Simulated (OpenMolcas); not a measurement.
# triplet GeSiH5Cl: levels of theory compared

Aim: a comparison of 6 runs (UHF/3-21G, UHF/cc-pVDZ, UB3LYP/cc-pVDZ, UBHLYP/cc-pVDZ, UBLYP/cc-pVDZ, UM06-L/cc-pVDZ) of triplet GeSiH5Cl. 

The calculation is run with OpenMolcas 26.06.

## 1. The molecule

GeSiH5Cl has 8 atoms, charge 0, and is taken as a triplet. As SMILES of the parent species, `Cl[SiH2][GeH3]`. The coordinates come from a PBE0-D4/def2-TZVP relaxation. That shape belongs to the parent species and isn't relaxed for this state.

Bond lengths: Cl1–Si2 2.062 Å, Si2–Ge3 2.377 Å, Si2–H4 1.484 Å, Si2–H5 1.484 Å, Ge3–H6 1.536 Å, Ge3–H7 1.538 Å, Ge3–H8 1.536 Å. Some angles: Cl1–Si2–Ge3 109.1°, Cl1–Si2–H4 107.8°, Cl1–Si2–H5 107.8°, Ge3–Si2–H4 111.5°, Ge3–Si2–H5 111.5°, Si2–Ge3–H6 110.0°, Si2–Ge3–H7 109.9°, Si2–Ge3–H8 110.0°, H4–Si2–H5 109.1°, H6–Ge3–H7 108.9°.

## 2. The energy at UHF/3-21G (run 1)

Contents of mol.inp:

```
>>> EXPORT MOLCAS_PRINT=2
&GATEWAY
BasLib = $CurrDir
Coord
8
angstrom
Cl      -2.290300       1.217200      -0.310600
Si      -0.414100       0.602600      -0.906900
Ge       0.581500      -0.662200       0.842700
H       -0.573600      -0.206400      -2.140800
H        0.380700       1.815700      -1.222200
H        0.711200       0.201700       2.106100
H        1.981500      -1.135500       0.415600
H       -0.284600      -1.890300       1.160200
Basis = 3-21G
Group = NoSym
&SEWARD
&SCF
UHF
Spin = 3
Thresholds = 1e-10 1e-07 1e-07 1e-05
PrOrbitals = 0
```

The basis set 3-21G is read from a file made from the Basis Set Exchange's data (not shown).

Launch:

```
export MOLCAS_MEM=1860
pymolcas mol.inp > mol.log
```

Standard output:

```text
--- Start Module: gateway ---
[...]
--- Stop Module: gateway /rc=_RC_ALL_IS_WELL_ ---
--- Start Module: seward ---
[...]
      Basis functions           58
--- Stop Module: seward /rc=_RC_ALL_IS_WELL_ ---
[...]
--- Start Module: scf ---
[...]
       Convergence after  29 Iterations
[...]
::    Total SCF energy                              -2812.7003153107
[...]
      Total spin, S                                     1.0041604142
[...]
      Total electronic charge=   68.000000
      Total            charge=   -0.000000
[...]
      Dipole Moment (debye):
      Origin of the operator (angstrom)=   -0.3274    0.0652    0.1859
                   X=  2.4473E+00               Y= -1.7894E+00               Z=  1.3952E+00           Total=  3.3374E+00
      Quadrupole Moment (debye*angstrom):
[...]
--- Stop Module: scf /rc=_RC_ALL_IS_WELL_ ---
[...]
```

Wall time 5.7 s (1 thread of Intel Xeon Platinum 8259CL at 2.50GHz (Skylake/Cascade Lake), shared host); peak memory 0.39 GiB.

## 3. A single-point energy at UHF/cc-pVDZ (run 2)

Contents of test.inp:

```
&GATEWAY
 BasLib=$CurrDir
 BasisSet
 Cl.cc-pVDZ....
 Cl1 -2.290300 1.217200 -0.310600 angstrom
 End of Basis
 BasisSet
 Si.cc-pVDZ....
 Si2 -0.414100 0.602600 -0.906900 angstrom
 End of Basis
 BasisSet
 Ge.cc-pVDZ....
 Ge3 0.581500 -0.662200 0.842700 angstrom
 End of Basis
 BasisSet
 H.cc-pVDZ....
 H4 -0.573600 -0.206400 -2.140800 angstrom
 H5 0.380700 1.815700 -1.222200 angstrom
 H6 0.711200 0.201700 2.106100 angstrom
 H7 1.981500 -1.135500 0.415600 angstrom
 H8 -0.284600 -1.890300 1.160200 angstrom
 End of Basis

&SEWARD

&SCF
 UHF
 Spin=3
 Thresholds=1e-10 1e-07 1e-07 1e-05
 PrOrbitals=1 1
```

The basis set cc-pVDZ is read from a file made from the Basis Set Exchange's data (not shown).

Launch:

```
export MOLCAS_MEM=1860
pymolcas test.inp > test.log
```

Standard output:

```text
--- Start Module: gateway ---
[...]
--- Stop Module: gateway /rc=_RC_ALL_IS_WELL_ ---
--- Start Module: seward ---
[...]
      Basis functions           88
--- Stop Module: seward /rc=_RC_ALL_IS_WELL_ ---
[...]
--- Start Module: scf ---
[...]
       Convergence after  42 Iterations
[...]
::    Total SCF energy                              -2826.4882901624
[...]
      Total spin, S                                     1.0037743621
[...]
      Total electronic charge=   68.000000
      Total            charge=   -0.000000
[...]
      Dipole Moment (debye):
      Origin of the operator (angstrom)=   -0.3274    0.0652    0.1859
                   X=  1.9806E+00               Y= -1.4023E+00               Z=  1.0265E+00           Total=  2.6349E+00
      Quadrupole Moment (debye*angstrom):
[...]
--- Stop Module: scf /rc=_RC_ALL_IS_WELL_ ---
[...]
```

Run time: 20 s. Hardware: 1 thread of Intel Xeon Platinum 8259CL at 2.50GHz (Skylake/Cascade Lake), shared host; peak memory 0.48 GiB.

Runs 3 to 5 aren't shown in full; the table further down has their settings and results.

## 4. A single-point energy at UM06-L/cc-pVDZ (run 6)

Contents of run.inp:

```
>>> EXPORT MOLCAS_PRINT=2
&gateway
baslib
$CurrDir
basisset
Cl.cc-pVDZ....
Cl1 -2.290300 1.217200 -0.310600 angstrom
End of Basis
basisset
Si.cc-pVDZ....
Si2 -0.414100 0.602600 -0.906900 angstrom
End of Basis
basisset
Ge.cc-pVDZ....
Ge3 0.581500 -0.662200 0.842700 angstrom
End of Basis
basisset
H.cc-pVDZ....
H4 -0.573600 -0.206400 -2.140800 angstrom
H5 0.380700 1.815700 -1.222200 angstrom
H6 0.711200 0.201700 2.106100 angstrom
H7 1.981500 -1.135500 0.415600 angstrom
H8 -0.284600 -1.890300 1.160200 angstrom
End of Basis
&seward
gridinput
Grid=UltraFine
End of Grid
&scf
uhf
spin
3
ksdft
M06L
thresholds
1e-10 1e-07 1e-07 1e-05
prorbitals
1 2
```

The basis set cc-pVDZ is read from a file made from the Basis Set Exchange's data (not shown).

Launch:

```
export MOLCAS_MEM=1860
pymolcas run.inp > run.log
```

Standard output:

```text
--- Start Module: gateway ---
[...]
--- Stop Module: gateway /rc=_RC_ALL_IS_WELL_ ---
--- Start Module: seward ---
[...]
      Basis functions           88
--- Stop Module: seward /rc=_RC_ALL_IS_WELL_ ---
[...]
--- Start Module: scf ---
[...]
       Convergence after  23 Iterations
[...]
::    Total KS-DFT energy                           -2829.4329813903
[...]
      Total spin, S                                     1.0012679938
[...]
      Total electronic charge=   68.000000
      Total            charge=   -0.000000
[...]
      Dipole Moment (debye):
      Origin of the operator (angstrom)=   -0.3274    0.0652    0.1859
                   X=  1.1099E+00               Y= -8.8556E-01               Z=  7.9350E-01           Total=  1.6266E+00
      Quadrupole Moment (debye*angstrom):
[...]
--- Stop Module: scf /rc=_RC_ALL_IS_WELL_ ---
[...]
```

Run time: 2 min. Hardware: 1 thread of Intel Xeon Platinum 8259CL at 2.50GHz (Skylake/Cascade Lake), shared host; peak memory 0.48 GiB.

## 5. All runs side by side

```csv
run,level,integration grid,energy (Eh),dipole moment (D),HOMO energy (eV),⟨S²⟩,wall time
1,UHF/3-21G,–,-2812.700315,3.34,-4.20,2.012,5.7 s
2,UHF/cc-pVDZ,–,-2826.488290,2.63,-4.24,2.011,20 s
3,UB3LYP/cc-pVDZ,UltraFine,-2829.573718,1.32,-2.13,2.003,81 s
4,UBHLYP/cc-pVDZ,UltraFine,-2829.456478,1.79,-2.96,2.006,86 s
5,UBLYP/cc-pVDZ,UltraFine,-2829.524254,1.05,-1.33,2.002,88 s
6,UM06-L/cc-pVDZ,UltraFine,-2829.432981,1.63,-1.58,2.004,2 min
```

## 6. What came out

```
                                 quantity           value
                      run 6: total energy  -2829.43298 Eh
                     run 6: dipole moment          1.63 D
run 6: HOMO energy (highest over α and β)        -1.58 eV
                              run 6: ⟨S²⟩           2.004
```

**Reading.** The dipole moment (its size) runs from 1.05 D (UBLYP/cc-pVDZ) to 3.34 D (UHF/3-21G). The two ends differ in method and basis. Totals of different functionals can't be ranked against each other. All runs together took 6.7 min, the longest 2 min.
